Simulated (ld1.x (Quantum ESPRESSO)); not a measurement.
**Pseudopotential generation for scandium: PAW, PBE**

Aim: build the potential from the settings below, then test how well it stands in for the atom: other configurations, scattering, ghost states and the plane-wave cutoff that it needs.

Method: ld1.x (Quantum ESPRESSO) 7.5, PBE, scalar-relativistic.

1 further run of the same task is left out (it didn't finish).

## (1) The design

Typed settings, in words:

| Item | Value |
| --- | --- |
| element | scandium (Sc, Z = 21) |
| type | PAW |
| frozen core | [Ne] |
| valence charge | 11 |
| reference configuration | 3s2 3p6 3d1 4s2 4p0 |
| partial waves | 3s (bound): rcut 1.40, rcutus 1.80 bohr; 4s (bound): rcut 1.40, rcutus 1.80 bohr; 3p (bound): rcut 1.60, rcutus 1.70 bohr; 4p (bound, empty): rcut 1.60, rcutus 1.70 bohr; 3d (bound): rcut 1.20, rcutus 1.40 bohr; 3d channel at 1 Ry: rcut 1.20, rcutus 1.40 bohr; 4f channel at -0.05 Ry: rcut 1.15, rcutus 1.45 bohr |
| local potential | all-electron potential smoothed inside 1.10 bohr (lloc = -1) |
| core correction | Bessel-smoothed model core inside 1.15 bohr |
| augmentation charge | GAUSS, radius 1.30 bohr |

The nodes and maxima of the atom's own shells, from an earlier all-electron run, set the scale for the radii.

All-electron outer shells of the reference configuration (PBE, scalar-relativistic, ld1.x):

```json
{"shell": "2s", "level (eV)": "-474.33", "outermost node (bohr)": "0.10", "outermost maximum (bohr)": "0.28"}
{"shell": "2p", "level (eV)": "-388.26", "outermost node (bohr)": "–", "outermost maximum (bohr)": "0.23"}
{"shell": "3s", "level (eV)": "-55.04", "outermost node (bohr)": "0.42", "outermost maximum (bohr)": "0.92"}
{"shell": "3p", "level (eV)": "-33.63", "outermost node (bohr)": "0.39", "outermost maximum (bohr)": "0.97"}
{"shell": "4s", "level (eV)": "-4.18", "outermost node (bohr)": "1.33", "outermost maximum (bohr)": "3.14"}
{"shell": "3d", "level (eV)": "-3.23", "outermost node (bohr)": "–", "outermost maximum (bohr)": "1.10"}
{"shell": "4p", "level (eV)": "-1.47", "outermost node (bohr)": "1.49", "outermost maximum (bohr)": "4.03"}
```

## (2) The generation run

Input file Sc.in:

```
 &input
   title='Sc', zed=21., rel=1, dft='PBE', iswitch=3,
   config='[Ar] 3d1 4s2 4p0 4f-2',
   nld=4, rlderiv=1.95, eminld=-6.0, emaxld=5.0, deld=0.02
 /
 &inputp
   pseudotype=3, lpaw=.true., tm=.true., lloc=-1, rcloc=1.10,
   nlcc=.true., new_core_ps=.true., rcore=1.15,
   which_augfun='GAUSS', rmatch_augfun=1.30,
   file_pseudopw='Sc.UPF', file_wfcaegen='ae.wfc', file_wfcncgen='nc.wfc', file_beta='beta', file_chi='chi', file_wfcusgen='us.wfc'
 /
7
3S  1  0   2.00   0.00  1.40  1.80  0.0
4S  2  0   2.00   0.00  1.40  1.80  0.0
3P  2  1   6.00   0.00  1.60  1.70  0.0
4P  3  1   0.00   0.00  1.60  1.70  0.0
3D  3  2   1.00   0.00  1.20  1.40  0.0
3D  3  2   0.00   1.00  1.20  1.40  0.0
4F  4  3  -2.00  -0.05  1.15  1.45  0.0
 &test
   configts(1)='3s2 3p6 3d1 4s2 4p0'
 /
```

Launch:

```sh
ld1.x < Sc.in > Sc.out
```

The output, Sc.out (without the banner and most projector matrices):

```text
     Program LD1 v.7.5

     !!!!!!!!!!!!!!!!!!! WARNING !!!!!!!!!!!!!!!!!!!!!!!
     Message from routine ld1_readin:
     US requires at least two energies per channel 4F
     !!!!!!!!!!!!!!!!!!!!!!!!!!!!!!!!!!!!!!!!!!!!!!!!!!!
     --------------------------- All-electron run ----------------------------

     Sc
     scalar relativistic calculation

     atomic number is 21.00
     dft =PBE   lsd =0 sic =0 latt =0  beta=0.20 tr2=1.0E-14
     Exchange-correlation= PBE
                           (   1   4   3   4   0   0   0)
     mesh =1173 r(mesh) = 100.03074 a.u. xmin = -7.00 dx = 0.01250
     1 Ry =  13.60569312 eV, c = 137.03599908

     n l     nl                  e(Ry)          e(Ha)          e(eV)
     1 0     1S 1( 2.00)      -323.1935      -161.5967     -4397.2714
     2 0     2S 1( 2.00)       -34.8626       -17.4313      -474.3293
     2 1     2P 1( 6.00)       -28.5366       -14.2683      -388.2602
     3 0     3S 1( 2.00)        -4.0453        -2.0226       -55.0389
     3 1     3P 1( 6.00)        -2.4714        -1.2357       -33.6245
     3 2     3D 1( 1.00)        -0.2376        -0.1188        -3.2333
     4 0     4S 1( 2.00)        -0.3074        -0.1537        -4.1829
     4 1     4P 1( 0.00)        -0.1078        -0.0539        -1.4672

     final scf error:  6.8E-15 reached in  24 iterations

     Etot =   -1528.114898 Ry,    -764.057449 Ha,  -20791.062353 eV

     Ekin =    1539.719939 Ry,     769.859969 Ha,   20948.956985 eV
     Encl =   -3630.004249 Ry,   -1815.002125 Ha,  -49388.723849 eV
     Eh   =     639.917212 Ry,     319.958606 Ha,    8706.517205 eV
     Exc  =     -77.747799 Ry,     -38.873899 Ha,   -1057.812693 eV

     normalization and overlap integrals

     s(1S/1S) =  1.000000  <r> =   0.0730  <r2> =    0.0072  r(max) =   0.0476
     s(2S/2S) =  1.000000  <r> =   0.3435  <r2> =    0.1396  r(max) =   0.2845
     s(2P/2P) =  1.000000  <r> =   0.3077  <r2> =    0.1170  r(max) =   0.2329
     s(3S/3S) =  1.000000  <r> =   1.0748  <r2> =    1.3329  r(max) =   0.9213
     s(3P/3P) =  1.000000  <r> =   1.1685  <r2> =    1.6103  r(max) =   0.9685
     s(3D/3D) =  1.000000  <r> =   1.8688  <r2> =    4.8199  r(max) =   1.0974
     s(4S/4S) =  1.000000  <r> =   3.7207  <r2> =   15.9307  r(max) =   3.1361
     s(4P/4P) =  1.000000  <r> =   5.0669  <r2> =   30.1083  r(max) =   4.0268

     ------------------------ End of All-electron run ------------------------

     --------------------- Generating PAW atomic setup --------------------

      Generating local potential from pseudized AE potential:
      Matching radius rcloc =   1.1000

      Local pseudo, rcloc= 1.111 Estimated cut-off energy=    19.78 Ry

      Computing core charge for nlcc:

       r > 1.15 : true rho core
      Core charge pseudized with two Bessel functions
      Integrated core pseudo-charge :   0.22
      Wfc-us  3S rcutus= 1.787  Estimated cut-off energy=    16.97 Ry
      Wfc-us  4S rcutus= 1.787  Estimated cut-off energy=    34.70 Ry
      Wfc-us  3P rcutus= 1.700  Estimated cut-off energy=    28.59 Ry
      Wfc-us  4P rcutus= 1.700  Estimated cut-off energy=    50.58 Ry
      Wfc-us  3D rcutus= 1.392  Estimated cut-off energy=    58.01 Ry
      Wfc-us  3D rcutus= 1.392  Estimated cut-off energy=    62.90 Ry
      Wfc-us  4F rcutus= 1.463  Estimated cut-off energy=    65.20 Ry

     Required augmentation: GAUSS   radius:    1.300000
     Message from routine us2paw:
     GAUSS augmentation functions are ususally harder than BESSEL; use BESSEL instead unless you have discontinuity in local potential

     Estimated PAW energy = -156.626079 Ryd

     The PAW screened D coefficients
     7.32654     3.94953     0.00000     0.00000     0.00000     0.00000
     0.00000
     3.94953     1.80427     0.00000     0.00000     0.00000     0.00000
     0.00000
     0.00000     0.00000     0.60599     0.38512     0.00000     0.00000
     0.00000
     0.00000     0.00000     0.38512     0.10624     0.00000     0.00000
     0.00000
     0.00000     0.00000     0.00000     0.00000    -0.40395    -0.31402
     0.00000
     0.00000     0.00000     0.00000     0.00000    -0.31402    -0.22886
     0.00000
     0.00000     0.00000     0.00000     0.00000     0.00000     0.00000
    -0.01301

     The PAW descreened D coefficients (US)
     3.15039     0.26769     0.00000     0.00000     0.00000     0.00000
     0.00000
     0.26769    -0.26035     0.00000     0.00000     0.00000     0.00000
     0.00000
     0.00000     0.00000     2.63318     0.12446     0.00000     0.00000
     0.00000
     0.00000     0.00000     0.12446    -0.11834     0.00000     0.00000
     0.00000
     0.00000     0.00000     0.00000     0.00000     1.05759     1.05623
     0.00000
     0.00000     0.00000     0.00000     0.00000     1.05623     1.04580
     0.00000
     0.00000     0.00000     0.00000     0.00000     0.00000     0.00000
    -0.09695

     ------------------- End of pseudopotential generation -------------------

     [... the all-electron block is printed once more ...]


     Computing logarithmic derivative in   1.93818
     Computing logarithmic derivative in   1.93818
     Computing the partial wave expansion
     R is outside the sphere for l=    0 j= 0.00
     R is outside the sphere for l=    0 j= 0.00
     R is outside the sphere for l=    1 j= 0.00
     R is outside the sphere for l=    1 j= 0.00
     R is outside the sphere for l=    2 j= 0.00
     R is outside the sphere for l=    2 j= 0.00
     R is outside the sphere for l=    3 j= 0.00

     ---------------------- Testing the pseudopotential ----------------------

     Sc
     scalar relativistic calculation

     atomic number is 21.00   valence charge is 11.00
     dft = SLA  PW   PBX  PBC   lsd =0 sic =0 latt =0  beta=0.20 tr2=1.0E-14
     mesh =1173 r(mesh) = 100.03074 xmin = -7.00 dx = 0.01250

     n l     nl             e AE (Ry)        e PS (Ry)    De AE-PS (Ry)
     1 0     3S   1( 2.00)       -4.04529       -4.04526       -0.00003
     2 1     3P   1( 6.00)       -2.47136       -2.47134       -0.00002
     3 2     3D   1( 1.00)       -0.23765       -0.23763       -0.00002
     2 0     4S   1( 2.00)       -0.30744       -0.30744       -0.00000
     3 1     4P   1( 0.00)       -0.10784       -0.10784       -0.00000

     eps = 4.8E-15  iter =  4

     Etot =   -1528.114898 Ry,    -764.057449 Ha,  -20791.062353 eV
     Etotps =  -156.626077 Ry,     -78.313038 Ha,   -2131.006334 eV

     Ekin =     111.400882 Ry,      55.700441 Ha,    1515.686211 eV
     Encl =    -263.421836 Ry,    -131.710918 Ha,   -3584.036666 eV
     Ehrt =      73.142738 Ry,      36.571369 Ha,     995.157645 eV
     Ecxc =     -77.747860 Ry,     -38.873930 Ha,   -1057.813525 eV
     (Ecc =      -0.187654 Ry,      -0.093827 Ha,      -2.553168 eV)

     ---------------------- End of pseudopotential test ----------------------
```

Run time: 1.5 s. Hardware: 1 thread, shared host. (Generation and the later configuration tests together.)

Partial waves on a coarse radial grid (AE all-electron, PS pseudo):

| r (bohr) | 4p AE | 4p PS |
| --- | --- | --- |
| 0.090 | 0.0679 | -0.0079 |
| 0.180 | 0.1046 | -0.0306 |
| 0.270 | 0.0772 | -0.0648 |
| 0.360 | 0.0175 | -0.1058 |
| 0.450 | -0.0481 | -0.1479 |
| 0.540 | -0.1049 | -0.1855 |
| 0.630 | -0.1469 | -0.2142 |
| 0.720 | -0.1727 | -0.2305 |
| 0.810 | -0.1833 | -0.2333 |
| 0.900 | -0.1807 | -0.2229 |
| 0.990 | -0.1676 | -0.2012 |
| 1.080 | -0.1465 | -0.1710 |
| 1.170 | -0.1196 | -0.1356 |
| 1.260 | -0.0887 | -0.0976 |
| 1.350 | -0.0553 | -0.0594 |
| 1.440 | -0.0207 | -0.0219 |
| 1.530 | 0.0145 | 0.0143 |
| 1.620 | 0.0493 | 0.0493 |
| 1.710 | 0.0835 | 0.0835 |
| 1.800 | 0.1166 | 0.1166 |
| 1.890 | 0.1484 | 0.1484 |
| 1.980 | 0.1787 | 0.1787 |
| 2.070 | 0.2075 | 0.2075 |
| 2.160 | 0.2346 | 0.2346 |
| 2.250 | 0.2602 | 0.2602 |
| 2.340 | 0.2841 | 0.2841 |

## (3) Configuration tests

Input file Sc.test.in:

```
 &input
   title='Sc', zed=21., rel=1, dft='PBE', iswitch=2,
   config='[Ar] 3d1 4s2 4p0 4f-2'
 /
 &test
   file_pseudo='Sc.UPF', nconf=8,
   configts(1)='3s2 3p6 3d1 4s2 4p0',
   configts(2)='3s2 3p6 3d1 4s1 4p0',
   configts(3)='3s2 3p6 3d1 4s0 4p0',
   configts(4)='3s2 3p6 3d0 4s0 4p0',
   configts(5)='3s2 3p6 3d1 4s1 4p1',
   configts(6)='3s2 3p6 3d2 4s0 4p0',
   configts(7)='3s2 3p5 3d1 4s2 4p0',
   configts(8)='3s1 3p6 3d1 4s2 4p0'
 /
```

Launch:

```sh
ld1.x < Sc.test.in > Sc.test.out
```

Sc.test.out, the pseudopotential blocks:

```text
     ---------------------- Testing the pseudopotential ----------------------

     Sc
     scalar relativistic calculation

     atomic number is 21.00   valence charge is 11.00
     dft =SLA  PW   PBX  PBC   lsd =0 sic =0 latt =0  beta=0.20 tr2=1.0E-14
     mesh =1173 r(mesh) = 100.03074 xmin = -7.00 dx = 0.01250

     n l     nl             e AE (Ry)        e PS (Ry)    De AE-PS (Ry)
     1 0     3S   1( 2.00)       -4.04529       -4.04526       -0.00003
     2 1     3P   1( 6.00)       -2.47136       -2.47134       -0.00002
     3 2     3D   1( 1.00)       -0.23765       -0.23763       -0.00002
     2 0     4S   1( 2.00)       -0.30744       -0.30744       -0.00000
     3 1     4P   1( 0.00)       -0.10784       -0.10784       -0.00000

     eps = 4.8E-15  iter =  4

     Etot =   -1528.114898 Ry,    -764.057449 Ha,  -20791.062354 eV
     Etotps =  -156.626077 Ry,     -78.313038 Ha,   -2131.006334 eV

     Ekin =     111.400882 Ry,      55.700441 Ha,    1515.686211 eV
     Encl =    -263.421836 Ry,    -131.710918 Ha,   -3584.036666 eV
     Ehrt =      73.142738 Ry,      36.571369 Ha,     995.157645 eV
     Ecxc =     -77.747860 Ry,     -38.873930 Ha,   -1057.813525 eV
     (Ecc =      -0.187654 Ry,      -0.093827 Ha,      -2.553168 eV)

     ---------------------- End of pseudopotential test ----------------------

     ---------------------- Testing the pseudopotential ----------------------

     Sc
     [...]
     n l     nl             e AE (Ry)        e PS (Ry)    De AE-PS (Ry)
     1 0     3S   1( 2.00)       -4.55962       -4.55968        0.00006
     2 1     3P   1( 6.00)       -2.98553       -2.98560        0.00006
     3 2     3D   1( 1.00)       -0.73259       -0.73259       -0.00000
     2 0     4S   1( 1.00)       -0.71496       -0.71495       -0.00000
     3 1     4P   1( 0.00)       -0.46454       -0.46454        0.00000

     eps = 7.2E-15  iter =  7

     Etot =   -1527.608007 Ry,    -763.804003 Ha,  -20784.165754 eV
     Etotps =  -156.119155 Ry,     -78.059578 Ha,   -2124.109314 eV
     dEtot_ae =       0.506891 Ry
     dEtot_ps =       0.506922 Ry,   Delta E=      -0.000031 Ry

     [...]
     ---------------------- End of pseudopotential test ----------------------

     ---------------------- Testing the pseudopotential ----------------------

     Sc
     [...]
     n l     nl             e AE (Ry)        e PS (Ry)    De AE-PS (Ry)
     1 0     3S   1( 2.00)       -5.17445       -5.17461        0.00016
     2 1     3P   1( 6.00)       -3.59787       -3.59804        0.00017
     3 2     3D   1( 1.00)       -1.31651       -1.31653        0.00002
     2 0     4S   1( 0.00)       -1.16788       -1.16787       -0.00001
     3 1     4P   1( 0.00)       -0.86361       -0.86363        0.00002

     eps = 5.4E-16  iter =  9

     Etot =   -1526.669560 Ry,    -763.334780 Ha,  -20771.397535 eV
     Etotps =  -155.180661 Ry,     -77.590331 Ha,   -2111.340454 eV
     dEtot_ae =       1.445338 Ry
     dEtot_ps =       1.445415 Ry,   Delta E=      -0.000078 Ry

     [...]
     ---------------------- End of pseudopotential test ----------------------

     ---------------------- Testing the pseudopotential ----------------------

     Sc
     [...]
     n l     nl             e AE (Ry)        e PS (Ry)    De AE-PS (Ry)
     1 0     3S   1( 2.00)       -6.35247       -6.35138       -0.00109
     2 1     3P   1( 6.00)       -4.74819       -4.74706       -0.00113
     3 2     3D   1( 0.00)       -2.37412       -2.37326       -0.00086
     2 0     4S   1( 0.00)       -1.83203       -1.83192       -0.00010
     3 1     4P   1( 0.00)       -1.44936       -1.44911       -0.00025

     eps = 5.1E-15  iter =  7

     Etot =   -1524.841626 Ry,    -762.420813 Ha,  -20746.527221 eV
     Etotps =  -153.353089 Ry,     -76.676544 Ha,   -2086.475067 eV
     dEtot_ae =       3.273272 Ry
     dEtot_ps =       3.272988 Ry,   Delta E=       0.000284 Ry

     [...]
     ---------------------- End of pseudopotential test ----------------------

     ---------------------- Testing the pseudopotential ----------------------

     Sc
     [...]
     n l     nl             e AE (Ry)        e PS (Ry)    De AE-PS (Ry)
     1 0     3S   1( 2.00)       -4.13995       -4.14001        0.00006
     2 1     3P   1( 6.00)       -2.56557       -2.56563        0.00006
     3 2     3D   1( 1.00)       -0.32086       -0.32087        0.00001
     2 0     4S   1( 1.00)       -0.35816       -0.35815       -0.00001
     3 1     4P   1( 1.00)       -0.14936       -0.14936        0.00000

     eps = 7.7E-15  iter =  9

     Etot =   -1527.910635 Ry,    -763.955318 Ha,  -20788.283225 eV
     Etotps =  -156.421808 Ry,     -78.210904 Ha,   -2128.227118 eV
     dEtot_ae =       0.204262 Ry
     dEtot_ps =       0.204269 Ry,   Delta E=      -0.000006 Ry

     [...]
     ---------------------- End of pseudopotential test ----------------------

     ---------------------- Testing the pseudopotential ----------------------

     Sc
     [...]
     n l     nl             e AE (Ry)        e PS (Ry)    De AE-PS (Ry)
     1 0     3S   1( 2.00)       -4.25393       -4.25439        0.00046
     2 1     3P   1( 6.00)       -2.69478       -2.69522        0.00045
     3 2     3D   1( 2.00)       -0.51085       -0.51085       -0.00000
     2 0     4S   1( 0.00)       -0.61797       -0.61794       -0.00003
     3 1     4P   1( 0.00)       -0.39320       -0.39321        0.00001

     eps = 2.6E-15  iter = 11

     Etot =   -1527.557947 Ry,    -763.778973 Ha,  -20783.484654 eV
     Etotps =  -156.069018 Ry,     -78.034509 Ha,   -2123.427168 eV
     dEtot_ae =       0.556951 Ry
     dEtot_ps =       0.557058 Ry,   Delta E=      -0.000108 Ry

     [...]
     ---------------------- End of pseudopotential test ----------------------

     ---------------------- Testing the pseudopotential ----------------------

     Sc
     [...]
     n l     nl             e AE (Ry)        e PS (Ry)    De AE-PS (Ry)
     1 0     3S   1( 2.00)       -5.07379       -5.07343       -0.00035
     2 1     3P   1( 5.00)       -3.47299       -3.47262       -0.00037
     3 2     3D   1( 1.00)       -1.12452       -1.12358       -0.00094
     2 0     4S   1( 2.00)       -0.84732       -0.84739        0.00007
     3 1     4P   1( 0.00)       -0.55672       -0.55662       -0.00010

     eps = 3.0E-16  iter = 13

     Etot =   -1525.161927 Ry,    -762.580964 Ha,  -20750.885146 eV
     Etotps =  -153.672748 Ry,     -76.836374 Ha,   -2090.824254 eV
     dEtot_ae =       2.952970 Ry
     dEtot_ps =       2.953328 Ry,   Delta E=      -0.000358 Ry

     [...]
     ---------------------- End of pseudopotential test ----------------------

     ---------------------- Testing the pseudopotential ----------------------

     Sc
     [...]
     n l     nl             e AE (Ry)        e PS (Ry)    De AE-PS (Ry)
     1 0     3S   1( 1.00)       -5.10358       -5.10353       -0.00005
     2 1     3P   1( 6.00)       -3.50063       -3.50044       -0.00018
     3 2     3D   1( 1.00)       -1.14748       -1.14670       -0.00077
     2 0     4S   1( 2.00)       -0.84904       -0.84913        0.00009
     3 1     4P   1( 0.00)       -0.55735       -0.55725       -0.00010

     eps = 6.6E-15  iter = 13

     Etot =   -1523.560023 Ry,    -761.780011 Ha,  -20729.090123 eV
     Etotps =  -152.070785 Ry,     -76.035393 Ha,   -2069.028435 eV
     dEtot_ae =       4.554875 Ry
     dEtot_ps =       4.555292 Ry,   Delta E=      -0.000417 Ry

     [...]
     ---------------------- End of pseudopotential test ----------------------
```

Excitation and ionisation energies from 3s2 3p6 3d1 4s2 4p0, with the error of the potential.

| valence configuration | charge | ΔE all-electron (eV) | error AE − PS (meV) |
| --- | --- | --- | --- |
| 3s2 3p6 3d1 4s1 4p0 | +1 | 6.897 | -0.4 |
| 3s2 3p6 3d1 4s0 4p0 | +2 | 19.665 | -1.1 |
| 3s2 3p6 3d0 4s0 4p0 | +3 | 44.535 | +3.9 |
| 3s2 3p6 3d1 4s1 4p1 | 0 | 2.779 | -0.1 |
| 3s2 3p6 3d2 4s0 4p0 | +1 | 7.578 | -1.5 |
| 3s2 3p5 3d1 4s2 4p0 | +1 | 40.177 | -4.9 |
| 3s1 3p6 3d1 4s2 4p0 | +1 | 61.972 | -5.7 |

## (4) Scattering by logarithmic derivatives

Taken from the files of the generation run. The phase is arctan(r·u′/u) with u = r·R, unwrapped, with energies in Ry. A pole is an energy at which the radial function vanishes at the test radius. The pseudo phase is shifted by a multiple of π to meet the all-electron one at the reference energy. Levels narrower than the energy grid can be missing from the poles. Left out: p, f, where the overlap operator is not positive , so their phases aren't trusted. The last column is the largest difference on the grid between −1 and +1 Ry.

```tsv
channel	radius (bohr)	reference (Ry)	poles AE	poles PS	window around the reference with phases within 0.05 rad (Ry)	largest difference near zero (rad)
s	1.94	-0.31	-3.60	-3.60	the whole range	0.000
d	1.94	-0.24	0.85	0.85	the whole range	0.000
```

Phases (rad) along the scan:

| E (Ry) | s AE | s PS | d AE | d PS |
| --- | --- | --- | --- | --- |
| -6.00 | 1.263 | 1.263 | 1.356 | 1.356 |
| -5.48 | 1.203 | 1.203 | 1.345 | 1.346 |
| -4.96 | 1.057 | 1.057 | 1.333 | 1.333 |
| -4.44 | 0.179 | 0.179 | 1.318 | 1.318 |
| -3.92 | -1.402 | -1.402 | 1.299 | 1.299 |
| -3.40 | -1.625 | -1.625 | 1.276 | 1.276 |
| -2.88 | -1.709 | -1.709 | 1.244 | 1.244 |
| -2.36 | -1.761 | -1.761 | 1.199 | 1.199 |
| -1.84 | -1.805 | -1.805 | 1.127 | 1.127 |
| -1.32 | -1.849 | -1.849 | 0.989 | 0.989 |
| -0.80 | -1.900 | -1.900 | 0.618 | 0.618 |
| -0.28 | -1.963 | -1.963 | -0.560 | -0.560 |
| 0.24 | -2.050 | -2.050 | -1.313 | -1.313 |
| 0.76 | -2.182 | -2.182 | -1.545 | -1.545 |
| 1.28 | -2.402 | -2.402 | -1.661 | -1.661 |
| 1.80 | -2.794 | -2.793 | -1.745 | -1.745 |
| 2.32 | -3.373 | -3.372 | -1.825 | -1.825 |
| 2.84 | -3.876 | -3.874 | -1.918 | -1.918 |
| 3.36 | -4.170 | -4.169 | -2.051 | -2.051 |
| 3.88 | -4.338 | -4.337 | -2.280 | -2.279 |
| 4.40 | -4.442 | -4.441 | -2.735 | -2.731 |
| 4.92 | -4.512 | -4.511 | -3.465 | -3.459 |

## (5) Cutoff and ghost test in a Bessel basis

A separate test, outside the generator: the pseudo-atom's Hamiltonian at the reference potential is diagonalised in spherical Bessel functions j_l(qr) that vanish at 20 bohr, with q² up to the cutoff.

No cutoffs are read. The overlap operator is not positive in p, f (lowest eigenvalue -0.886), so the test is not defined there. The ghost test is not conclusive.

## (6) Outcome

| quantity | value |
| --- | --- |
| cutoffs | not determined |
| bound ghosts | not determined |
| largest test error (AE − PS) | -5.7 meV, for 3s1 3p6 3d1 4s2 4p0 |
| largest phase difference near zero energy, channels read | 0.000 rad |
| lowest eigenvalue of the overlap (Bessel basis) | -0.886 (f) |

What this shows: The overlap operator is not positive definite in p, f, so a plane-wave run would break down once the basis is large enough. By total energies transferability is good: the largest error is 5.7 meV on 62.0 eV, for 3s1 3p6 3d1 4s2 4p0. No cutoffs are read. Ghosts could not be judged. Near zero energy the phases of the channels with partial waves that could be evaluated agree within 0.001 rad. All of this concerns the isolated atom, not yet a solid.
